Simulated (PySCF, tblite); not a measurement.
# C₃H₄F₂Se₂+ (doublet): geometry, infrared bands and EPR parameters

Aim: predict the infrared bands and EPR parameters of C₃H₄F₂Se₂+ (doublet) (`F[C@@H]1C[Se+][Se][C@@H]1F`).

Programs: tblite 0.8.0 and PySCF 2.14.0, with density-fitted response routines of our own. Each step states its level of theory. These are calculated values for one molecule in the gas phase, unless marked as measured. Atoms count from 0, in the outputs and in this text.

### 1 Starting geometry

11 atoms, charge 1, multiplicity 2; geometry from: force field or distance geometry start.

Bonds of the start (Å): F0–C1 1.38, C1–C2 1.53, C2–Se3 1.98, Se3–Se4 2.42, Se4–C5 1.96, C5–F6 1.36, C5–C1 1.51, C1–H7 1.12, C2–H8 1.10, C2–H9 1.08, C5–H10 1.10.

### 2 Geometry optimisation with GFN2-xTB

What the job is given:

```
{"job": {"kind": "relax", "xc": "GFN2-xTB", "basis": "xTB"}, "charge": 1, "multiplicity": 2}
F      0.155500     0.884800     1.491800
C     -0.003100    -0.207800     0.671500
C      1.235800    -0.224600    -0.223000
Se     1.253400     1.636200    -0.897300
Se    -1.156600     1.740200    -0.777200
C     -1.234000    -0.131200    -0.200600
F     -2.372200    -0.415900     0.481200
H      0.029300    -1.170700     1.247800
H      1.018300    -0.885700    -1.075100
H      2.129500    -0.465600     0.342900
H     -1.050500    -0.757000    -1.087800
```

Launch:

```sh
$ OMP_NUM_THREADS=1 python probes_run.py task.json out
```

One launch serves the whole session: the jobs run in the order shown.

**Question.** This job is followed by: GFN2-xTB harmonic vibrations, gas phase; UKS B3LYP, def2-TZVP-core on Se, pcH-1 on C F H, non-relativistic, mean-field spin-orbit, GIAO. What will the session give for the following? strongest single infrared mode (GFN2-xTB); zero-point energy (GFN2-xTB); g(iso) (B3LYP); ⟨S²⟩; largest a(iso).

The runs gave:

```
                                 quantity                  value
strongest single infrared mode (GFN2-xTB)  1084 cm⁻¹, 122 km/mol
             zero-point energy (GFN2-xTB)          41.1 kcal/mol
                           g(iso) (B3LYP)                2.08447
                                     ⟨S²⟩     0.754 (exact 0.75)
                           largest a(iso)     1H on H8, 30.3 MHz
```

The optimisation took 35 steps and gained 0.557 eV; among the close pairs (by a distance rule), Se3–Se4 changed most, from 2.415 to 2.270 Å. All 27 modes are real, so the xTB geometry is a minimum. The strongest single mode, at 1084 cm⁻¹, is carried by C5, H10, C1, F6. Unscaled tight-binding wavenumbers are off by several per cent, some by more. Its intensities can rank the bands wrongly. The largest spin populations lie on Se3 (0.51 e), Se4 (0.50 e). The isotropic g lies 82.2 ppt above the free-electron value. The hyperfine terms hold no scalar relativity, which the heavier nuclei need.

Wall time with 11 atoms in the input: PySCF, 8.1 min, on one thread of Arm Neoverse V1. Time covers all that its run computed. The hosts were shared, so times are rough.
